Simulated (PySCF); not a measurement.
**C₃H₉AlO: core binding energies at several levels of theory**

How much do the core binding energies of C₃H₉AlO (`C[CH2][AlH][O]C`) depend on the level of theory, and what does each level cost?

Programs: PySCF 2.14.0, with density-fitted response routines of our own. Each step states its level of theory. These are calculated values for one molecule in the gas phase, unless marked as measured. Atoms count from 0, in the outputs and in this text.

## Step 1: Starting geometry

14 atoms, charge 0, multiplicity 1; geometry from: GFN2-xTB. The atoms were then displaced at random by about 0.01 Å, so the start is not that level's minimum.

Bonds of the start (Å): C0–C1 1.51, C1–Al2 1.99, Al2–O3 1.70, O3–C4 1.36, C0–H5 1.11, C0–H6 1.07, C0–H7 1.12, C1–H8 1.08, C1–H9 1.09, Al2–H10 1.55, C4–H11 1.10, C4–H12 1.08, C4–H13 1.10.

## Step 2: Optimising the geometry at PBE0-D3(BJ)/def2-SVP

What the job is given:

```
{"job": {"xc": "PBE0", "basis": "def2-SVP", "d3": "d3bj", "grid": 1, "shake": 0.01, "kind": "geom"}, "charge": 0, "multiplicity": 1}
C     -2.629420     0.049710    -0.157460
C     -1.279350    -0.156680    -0.802580
Al     0.110600     0.095540     0.603020
O      1.794310     0.020050     0.383990
C      3.146250    -0.047410     0.210860
H     -3.461460    -0.086760    -0.877200
H     -2.786570    -0.599490     0.683250
H     -2.717230     1.099160     0.210770
H     -1.245490    -1.152320    -1.223630
H     -1.153750     0.529970    -1.640860
H     -0.305090     0.389170     2.065350
H      3.556460    -0.909910     0.752630
H      3.367830    -0.110900    -0.849000
H      3.595760     0.864790     0.633110
```

Run with:

```bash
$ OMP_NUM_THREADS=1 python probes_run.py task.json out
```

This one command runs all jobs of the session in turn.

What it wrote:

```text
step   0  E = -436.85504914  max force = 0.028896
step   1  E = -436.86029541  max force = 0.004554
step   2  E = -436.86052840  max force = 0.002187
step   3  E = -436.86062352  max force = 0.001591
step   4  E = -436.86066313  max force = 0.001176
step   5  E = -436.86068435  max force = 0.000709
step   6  E = -436.86069385  max force = 0.000694
step   7  E = -436.86071068  max force = 0.001044
step   8  E = -436.86077461  max force = 0.003194
step   9  E = -436.85906978  max force = 0.012273
step  10  E = -436.86091202  max force = 0.008883
step  11  E = -436.86107508  max force = 0.008027
step  12  E = -436.86163047  max force = 0.007438
step  13  E = -436.86188942  max force = 0.005140
step  14  E = -436.86200082  max force = 0.001509
step  15  E = -436.86203856  max force = 0.001287
step  16  E = -436.86206597  max force = 0.001470
step  17  E = -436.86213199  max force = 0.002122
step  18  E = -436.86218079  max force = 0.001580
step  19  E = -436.86223223  max force = 0.000779
step  20  E = -436.86227389  max force = 0.000875
step  21  E = -436.86233675  max force = 0.002035
step  22  E = -436.86242661  max force = 0.003297
step  23  E = -436.86255586  max force = 0.003332
step  24  E = -436.86274874  max force = 0.001305
step  25  E = -436.86279722  max force = 0.001008
step  26  E = -436.86280758  max force = 0.000441
optimisation converged
```

Wall time 2.1 min (1 thread of Arm Neoverse V1, shared host); peak memory 0.5 GiB.

Relaxation path: (the energy doesn't fall at every step)

| step | energy from step 0 (eV) | largest force component (eV/Å) |
| --- | --- | --- |
| 0 | 0.0000 | 1.4859 |
| 1 | -0.1428 | 0.2342 |
| 2 | -0.1491 | 0.1125 |
| 3 | -0.1517 | 0.0818 |
| 4 | -0.1528 | 0.0605 |
| 5 | -0.1533 | 0.0365 |
| 6 | -0.1536 | 0.0357 |
| 7 | -0.1541 | 0.0537 |
| 8 | -0.1558 | 0.1642 |
| 9 | -0.1094 | 0.6311 |
| 10 | -0.1595 | 0.4568 |
| 11 | -0.1640 | 0.4128 |
| 12 | -0.1791 | 0.3825 |
| 13 | -0.1861 | 0.2643 |
| 14 | -0.1892 | 0.0776 |
| 15 | -0.1902 | 0.0662 |
| 16 | -0.1909 | 0.0756 |
| 17 | -0.1927 | 0.1091 |
| 18 | -0.1941 | 0.0812 |
| 19 | -0.1955 | 0.0401 |
| 20 | -0.1966 | 0.0450 |
| 21 | -0.1983 | 0.1046 |
| 22 | -0.2008 | 0.1695 |
| 23 | -0.2043 | 0.1713 |
| 24 | -0.2095 | 0.0671 |
| 25 | -0.2108 | 0.0518 |
| 26 | -0.2111 | 0.0227 |

Distances of close pairs at the start and the end, largest changes first:

| bond | before (Å) | after (Å) | change (Å) |
| --- | --- | --- | --- |
| Al2–H10 | 1.548 | 1.594 | +0.046 |
| C1–Al2 | 1.993 | 1.955 | -0.038 |
| C0–H6 | 1.074 | 1.102 | +0.028 |
| C1–H8 | 1.082 | 1.106 | +0.024 |
| O3–C4 | 1.365 | 1.387 | +0.022 |
| C4–H12 | 1.085 | 1.105 | +0.020 |
| C0–C1 | 1.510 | 1.529 | +0.018 |
| C1–H9 | 1.091 | 1.106 | +0.015 |

The next job starts from the end point, and lists it.

| at the end point | value |
| --- | --- |
| rotational constants (GHz, main isotopes) | 17.890, 1.471, 1.395 |
| dipole moment (D) | 0.16 |

## Step 3: Core holes by ΔSCF: SCAN, X2C

What the job is given:

```
{"job": {"kind": "xps"}, "charge": 0, "multiplicity": 1}
C     -2.685076     0.268627    -0.079156
C     -1.340834    -0.129347    -0.689287
Al     0.233997     0.150957     0.435112
O      1.745190    -0.295841    -0.210047
C      3.078719    -0.279475     0.169535
H     -3.527233     0.080191    -0.765393
H     -2.896743    -0.285744     0.849548
H     -2.718603     1.339294     0.180912
H     -1.347714    -1.195992    -0.981737
H     -1.169788     0.411825    -1.638467
H      0.202323     0.760871     1.907391
H      3.497413    -1.302265     0.178466
H      3.683036     0.311166    -0.542289
H      3.238256     0.150364     1.177819
```

Method: delta-SCF UKS SCAN, pcX-2 on the ionised atom, pcseg-1 elsewhere, spin-free X2C.

What it wrote:

```text
ground state, core basis on atom 0 (C), 150 functions
  cycle   1  E = -437.61995007  |g| = 8.29e-01
  cycle   2  E = -437.02692832  |g| = 1.81e+00
  cycle   3  E = -437.75423386  |g| = 2.87e-01
  cycle   4  E = -437.77245027  |g| = 9.50e-02
  cycle   5  E = -437.77482294  |g| = 1.56e-02
  cycle   6  E = -437.77490168  |g| = 3.01e-03
  cycle   7  E = -437.77490454  |g| = 1.84e-03
  cycle   8  E = -437.77490353  |g| = 3.15e-04
  E(ground) = -437.81602506 Eh
hole in C 1s of atom 0
  cycle   1  E = -426.53937639  |g| = 1.50e+00
  cycle   2  E = -425.63770924  |g| = 1.92e+00
  cycle   3  E = -427.01292851  |g| = 4.38e-01
  cycle   4  E = -427.01126295  |g| = 4.60e-01
  cycle   5  E = -427.09497773  |g| = 8.23e-02
  cycle   6  E = -427.09766122  |g| = 1.38e-02
  cycle   7  E = -427.09774409  |g| = 8.40e-03
  cycle   8  E = -427.09778807  |g| = 2.37e-03
  cycle   9  E = -427.09779346  |g| = 1.00e-03
  cycle  10  E = -427.09779375  |g| = 2.95e-04
  E(ion) = -427.13764898 Eh   <S^2> = 0.7684   hole on atom = 1.000   binding energy = 290.573 eV
ground state, core basis on atom 1 (C), 150 functions
  cycle   1  E = -437.77677205  |g| = 5.90e-02
  cycle   2  E = -437.77671074  |g| = 2.54e-02
  cycle   3  E = -437.77675259  |g| = 2.20e-02
  cycle   4  E = -437.77687170  |g| = 2.18e-03
  cycle   5  E = -437.77687315  |g| = 4.86e-04
  E(ground) = -437.81821053 Eh
hole in C 1s of atom 1
  cycle   1  E = -426.55625690  |g| = 1.51e+00
  cycle   2  E = -425.91538411  |g| = 1.80e+00
  cycle   3  E = -427.08763247  |g| = 3.29e-01
  cycle   4  E = -427.11558072  |g| = 2.01e-01
  cycle   5  E = -427.12988490  |g| = 7.45e-02
  cycle   6  E = -427.13200780  |g| = 1.18e-02
  cycle   7  E = -427.13206317  |g| = 6.71e-03
  cycle   8  E = -427.13208889  |g| = 1.56e-03
  cycle   9  E = -427.13209136  |g| = 7.06e-04
  cycle  10  E = -427.13209186  |g| = 2.08e-04
  E(ion) = -427.17184491 Eh   <S^2> = 0.7685   hole on atom = 1.000   binding energy = 289.702 eV
ground state, core basis on atom 2 (Al), 161 functions
  cycle   1  E = -437.85093171  |g| = 2.42e-01
  cycle   2  E = -437.85104584  |g| = 4.42e-02
  cycle   3  E = -437.85108310  |g| = 3.11e-02
  cycle   4  E = -437.85120777  |g| = 9.90e-03
  cycle   5  E = -437.85122856  |g| = 1.86e-03
  cycle   6  E = -437.85122843  |g| = 2.13e-04
  E(ground) = -437.85521107 Eh
hole in Al 1s of atom 2
  cycle   1  E = -379.28040049  |g| = 3.97e+00
  cycle   2  E = -379.15248705  |g| = 2.14e+00
  cycle   3  E = -379.80273071  |g| = 9.47e-01
  cycle   4  E = -380.18154705  |g| = 4.90e-01
  cycle   5  E = -380.25840348  |g| = 1.88e-01
  cycle   6  E = -380.27433789  |g| = 4.90e-02
  cycle   7  E = -380.27532530  |g| = 1.86e-02
  cycle   8  E = -380.27551318  |g| = 5.06e-03
  cycle   9  E = -380.27552622  |g| = 1.69e-03
  cycle  10  E = -380.27552757  |g| = 3.32e-04
  E(ion) = -380.28274529 Eh   <S^2> = 0.7522   hole on atom = 1.000   binding energy = 1566.627 eV
hole in Al 2p of atom 2
  cycle   1  E = -434.61500208  |g| = 1.07e+00
  cycle   2  E = -434.42884043  |g| = 1.05e+00
  cycle   3  E = -434.77131490  |g| = 4.87e-01
  cycle   4  E = -434.87864450  |g| = 1.46e-01
  cycle   5  E = -434.88530110  |g| = 6.07e-02
  cycle   6  E = -434.88700636  |g| = 2.28e-02
  cycle   7  E = -434.88725687  |g| = 6.42e-03
  cycle   8  E = -434.88727719  |g| = 2.54e-03
  cycle   9  E = -434.88728017  |g| = 7.02e-04
  cycle  10  E = -434.88728067  |g| = 2.48e-04
  E(ion) = -434.89835411 Eh   <S^2> = 0.7545   hole on atom = 1.003   binding energy = 80.460 eV
  2p3/2 = 80.007 eV   2p1/2 = 80.568 eV
ground state, core basis on atom 3 (O), 150 functions
  cycle   1  E = -437.80837764  |g| = 9.90e-02
  cycle   2  E = -437.80747829  |g| = 8.17e-02
  cycle   3  E = -437.80790089  |g| = 6.59e-02
  cycle   4  E = -437.80865956  |g| = 2.45e-03
  cycle   5  E = -437.80866127  |g| = 5.37e-04
  cycle   6  E = -437.80866261  |g| = 1.35e-04
  E(ground) = -437.84696720 Eh
hole in O 1s of atom 3
  cycle   1  E = -417.22951661  |g| = 2.23e+00
  cycle   2  E = -416.76071338  |g| = 2.21e+00
  cycle   3  E = -418.00963031  |g| = 3.99e-01
  cycle   4  E = -418.04421446  |g| = 1.69e-01
  cycle   5  E = -418.05904590  |g| = 5.63e-02
  cycle   6  E = -418.06076908  |g| = 7.57e-03
  cycle   7  E = -418.06079368  |g| = 3.68e-03
  cycle   8  E = -418.06080117  |g| = 1.02e-03
  cycle   9  E = -418.06080146  |g| = 2.12e-04
  E(ion) = -418.10066454 Eh   <S^2> = 0.7619   hole on atom = 1.000   binding energy = 537.324 eV
ground state, core basis on atom 4 (C), 150 functions
  cycle   1  E = -437.77600525  |g| = 9.33e-02
  cycle   2  E = -437.77274132  |g| = 1.50e-01
  cycle   3  E = -437.77697446  |g| = 2.07e-02
  cycle   4  E = -437.77705955  |g| = 2.82e-03
  cycle   5  E = -437.77706215  |g| = 1.01e-03
  cycle   6  E = -437.77706216  |g| = 9.31e-05
  E(ground) = -437.81725935 Eh
hole in C 1s of atom 4
  cycle   1  E = -426.49288074  |g| = 1.49e+00
  cycle   2  E = -423.98930790  |g| = 2.40e+00
  cycle   3  E = -426.56800481  |g| = 9.94e-01
  cycle   4  E = -426.96343108  |g| = 4.54e-01
  cycle   5  E = -427.03386978  |g| = 1.37e-01
  cycle   6  E = -427.03912358  |g| = 6.33e-02
  cycle   7  E = -427.04123138  |g| = 1.25e-02
  cycle   8  E = -427.04132849  |g| = 3.75e-03
  cycle   9  E = -427.04133931  |g| = 1.60e-03
  cycle  10  E = -427.04134198  |g| = 8.25e-04
  cycle  11  E = -427.04134279  |g| = 3.87e-04
  E(ion) = -427.08157987 Eh   <S^2> = 0.7715   hole on atom = 1.000   binding energy = 292.133 eV
```

Run time: 37 s. Hardware: 1 thread of Arm Neoverse V1, shared host; peak memory 0.54 GiB.

Binding energies by hole, beside the orbital energy of the ground state; the difference holds orbital relaxation and, for a density functional, its self-interaction error:

| hole | stands for | environment | ΔSCF (eV; 2p as the shell's mean) | −ε (eV) | ⟨S²⟩ |
| --- | --- | --- | --- | --- | --- |
| C1s on C0 | C0 | methyl carbon | 290.57 | 273.4 | 0.768 |
| C1s on C1 | C1 | sp3 CH2 bonded to Al | 289.70 | 273.0 | 0.769 |
| Al1s on Al2 | Al2 | aluminium bonded to C, O, H | 1566.63 | 1517.7 | 0.752 |
| Al2p on Al2 | Al2 | aluminium bonded to C, O, H | 80.19 | 70.3 | 0.755 |
| O1s on O3 | O3 | oxygen bonded to C, Al | 537.32 | 516.0 | 0.762 |
| C1s on C4 | C4 | methyl carbon bonded to O | 292.13 | 274.7 | 0.772 |

With the spin-orbit splitting: Al2 2p3/2 80.01, 2p1/2 80.57 eV. The table gives each 2p level as the mean over the whole 2p shell (two parts 2p3/2, one part 2p1/2), which differs a little from the single hole in the log.

## Step 4: Core holes by ΔSCF: B3LYP, X2C

Same as in step 3 but for these lines:

```diff
@@ -1,2 +1,2 @@
-{"job": {"kind": "xps"}, "charge": 0, "multiplicity": 1}
+{"job": {"kind": "xps", "xc": "B3LYP"}, "charge": 0, "multiplicity": 1}
 C     -2.685076     0.268627    -0.079156
```

With the program's defaults for keys left out, this is: delta-SCF UKS B3LYP, pcX-2 on the ionised atom, pcseg-1 elsewhere, spin-free X2C.

What it wrote:

```text
ground state, core basis on atom 0 (C), 150 functions
  cycle   1  E = -437.78509961  |g| = 7.99e-01
  cycle   2  E = -437.38584727  |g| = 1.58e+00
  cycle   3  E = -437.91334729  |g| = 1.82e-01
  cycle   4  E = -437.91987007  |g| = 8.00e-02
  cycle   5  E = -437.92148986  |g| = 8.54e-03
  cycle   6  E = -437.92150884  |g| = 3.04e-03
  cycle   7  E = -437.92151160  |g| = 6.02e-04
  cycle   8  E = -437.92151127  |g| = 8.33e-05
  E(ground) = -437.92112511 Eh
hole in C 1s of atom 0
  cycle   1  E = -426.68815606  |g| = 1.51e+00
  cycle   2  E = -426.26126424  |g| = 1.67e+00
  cycle   3  E = -427.21369936  |g| = 2.50e-01
  cycle   4  E = -427.23645716  |g| = 7.48e-02
  cycle   5  E = -427.23811330  |g| = 3.96e-02
  cycle   6  E = -427.23871288  |g| = 5.23e-03
  cycle   7  E = -427.23872712  |g| = 2.63e-03
  cycle   8  E = -427.23873199  |g| = 7.91e-04
  cycle   9  E = -427.23873369  |g| = 2.02e-04
  E(ion) = -427.23836606 Eh   <S^2> = 0.7601   hole on atom = 1.000   binding energy = 290.693 eV
ground state, core basis on atom 1 (C), 150 functions
  cycle   1  E = -437.92291264  |g| = 4.19e-02
  cycle   2  E = -437.92289467  |g| = 1.57e-02
  cycle   3  E = -437.92289447  |g| = 1.55e-02
  cycle   4  E = -437.92295344  |g| = 1.54e-03
  cycle   5  E = -437.92295449  |g| = 4.16e-04
  E(ground) = -437.92259006 Eh
hole in C 1s of atom 1
  cycle   1  E = -426.70453084  |g| = 1.52e+00
  cycle   2  E = -426.18620845  |g| = 1.74e+00
  cycle   3  E = -427.24518059  |g| = 2.60e-01
  cycle   4  E = -427.26838559  |g| = 1.07e-01
  cycle   5  E = -427.27224277  |g| = 4.38e-02
  cycle   6  E = -427.27297753  |g| = 6.57e-03
  cycle   7  E = -427.27299972  |g| = 2.37e-03
  cycle   8  E = -427.27300296  |g| = 7.07e-04
  cycle   9  E = -427.27300411  |g| = 2.15e-04
  E(ion) = -427.27263153 Eh   <S^2> = 0.7601   hole on atom = 1.000   binding energy = 289.800 eV
ground state, core basis on atom 2 (Al), 161 functions
  cycle   1  E = -437.96974969  |g| = 1.38e-01
  cycle   2  E = -437.96984055  |g| = 3.44e-02
  cycle   3  E = -437.96988278  |g| = 2.23e-02
  cycle   4  E = -437.96996715  |g| = 6.79e-03
  cycle   5  E = -437.96997702  |g| = 9.71e-04
  cycle   6  E = -437.96997608  |g| = 1.47e-04
  E(ground) = -437.96958341 Eh
hole in Al 1s of atom 2
  cycle   1  E = -379.42570128  |g| = 4.02e+00
  cycle   2  E = -379.62164138  |g| = 2.00e+00
  cycle   3  E = -380.14044332  |g| = 7.95e-01
  cycle   4  E = -380.34900976  |g| = 4.72e-01
  cycle   5  E = -380.43018794  |g| = 1.16e-01
  cycle   6  E = -380.43627182  |g| = 3.06e-02
  cycle   7  E = -380.43670273  |g| = 9.02e-03
  cycle   8  E = -380.43674667  |g| = 2.08e-03
  cycle   9  E = -380.43674913  |g| = 5.47e-04
  cycle  10  E = -380.43674940  |g| = 1.27e-04
  E(ion) = -380.43636325 Eh   <S^2> = 0.7519   hole on atom = 1.000   binding energy = 1565.559 eV
hole in Al 2p of atom 2
  cycle   1  E = -434.74110025  |g| = 1.08e+00
  cycle   2  E = -434.73798336  |g| = 8.89e-01
  cycle   3  E = -434.95622065  |g| = 3.54e-01
  cycle   4  E = -435.00737744  |g| = 1.06e-01
  cycle   5  E = -435.01111363  |g| = 3.57e-02
  cycle   6  E = -435.01173630  |g| = 9.51e-03
  cycle   7  E = -435.01178400  |g| = 1.80e-03
  cycle   8  E = -435.01178633  |g| = 7.45e-04
  cycle   9  E = -435.01178610  |g| = 2.27e-04
  E(ion) = -435.01139778 Eh   <S^2> = 0.7533   hole on atom = 1.003   binding energy = 80.496 eV
  2p3/2 = 80.206 eV   2p1/2 = 80.663 eV
ground state, core basis on atom 3 (O), 150 functions
  cycle   1  E = -437.95335368  |g| = 6.69e-02
  cycle   2  E = -437.95322761  |g| = 3.63e-02
  cycle   3  E = -437.95320548  |g| = 3.86e-02
  cycle   4  E = -437.95346171  |g| = 1.98e-03
  cycle   5  E = -437.95346281  |g| = 4.02e-04
  E(ground) = -437.95288974 Eh
hole in O 1s of atom 3
  cycle   1  E = -417.38976064  |g| = 2.24e+00
  cycle   2  E = -417.06646238  |g| = 2.16e+00
  cycle   3  E = -418.18952698  |g| = 3.00e-01
  cycle   4  E = -418.21105789  |g| = 9.31e-02
  cycle   5  E = -418.21494735  |g| = 3.17e-02
  cycle   6  E = -418.21546049  |g| = 4.64e-03
  cycle   7  E = -418.21547016  |g| = 1.77e-03
  cycle   8  E = -418.21547125  |g| = 3.68e-04
  E(ion) = -418.21502902 Eh   <S^2> = 0.7568   hole on atom = 1.000   binding energy = 537.095 eV
ground state, core basis on atom 4 (C), 150 functions
  cycle   1  E = -437.92271255  |g| = 6.50e-02
  cycle   2  E = -437.92178566  |g| = 8.79e-02
  cycle   3  E = -437.92313275  |g| = 1.60e-02
  cycle   4  E = -437.92317288  |g| = 5.89e-03
  cycle   5  E = -437.92318040  |g| = 3.76e-04
  E(ground) = -437.92250723 Eh
hole in C 1s of atom 4
  cycle   1  E = -426.64248551  |g| = 1.50e+00
  cycle   2  E = -424.62380429  |g| = 2.35e+00
  cycle   3  E = -426.93125220  |g| = 7.34e-01
  cycle   4  E = -427.12662231  |g| = 3.98e-01
  cycle   5  E = -427.18177327  |g| = 9.03e-02
  cycle   6  E = -427.18427061  |g| = 3.92e-02
  cycle   7  E = -427.18499765  |g| = 7.33e-03
  cycle   8  E = -427.18503232  |g| = 1.64e-03
  cycle   9  E = -427.18503494  |g| = 6.50e-04
  cycle  10  E = -427.18503538  |g| = 3.38e-04
  E(ion) = -427.18439727 Eh   <S^2> = 0.7609   hole on atom = 1.000   binding energy = 292.199 eV
```

Wall time 44 s (1 thread of Arm Neoverse V1, shared host); peak memory 0.61 GiB.

Binding energies by hole, beside the orbital energy of the ground state; the difference holds orbital relaxation and, for a density functional, its self-interaction error:

| hole | stands for | environment | ΔSCF (eV; 2p as the shell's mean) | −ε (eV) | ⟨S²⟩ |
| --- | --- | --- | --- | --- | --- |
| C1s on C0 | C0 | methyl carbon | 290.69 | 276.8 | 0.760 |
| C1s on C1 | C1 | sp3 CH2 bonded to Al | 289.80 | 276.4 | 0.760 |
| Al1s on Al2 | Al2 | aluminium bonded to C, O, H | 1565.56 | 1526.9 | 0.752 |
| Al2p on Al2 | Al2 | aluminium bonded to C, O, H | 80.36 | 72.5 | 0.753 |
| O1s on O3 | O3 | oxygen bonded to C, Al | 537.09 | 520.2 | 0.757 |
| C1s on C4 | C4 | methyl carbon bonded to O | 292.20 | 278.1 | 0.761 |

With the spin-orbit splitting: Al2 2p3/2 80.21, 2p1/2 80.66 eV. The table gives each 2p level as the mean over the whole 2p shell (two parts 2p3/2, one part 2p1/2), which differs a little from the single hole in the log.

(Continued in part 2 of 4.)
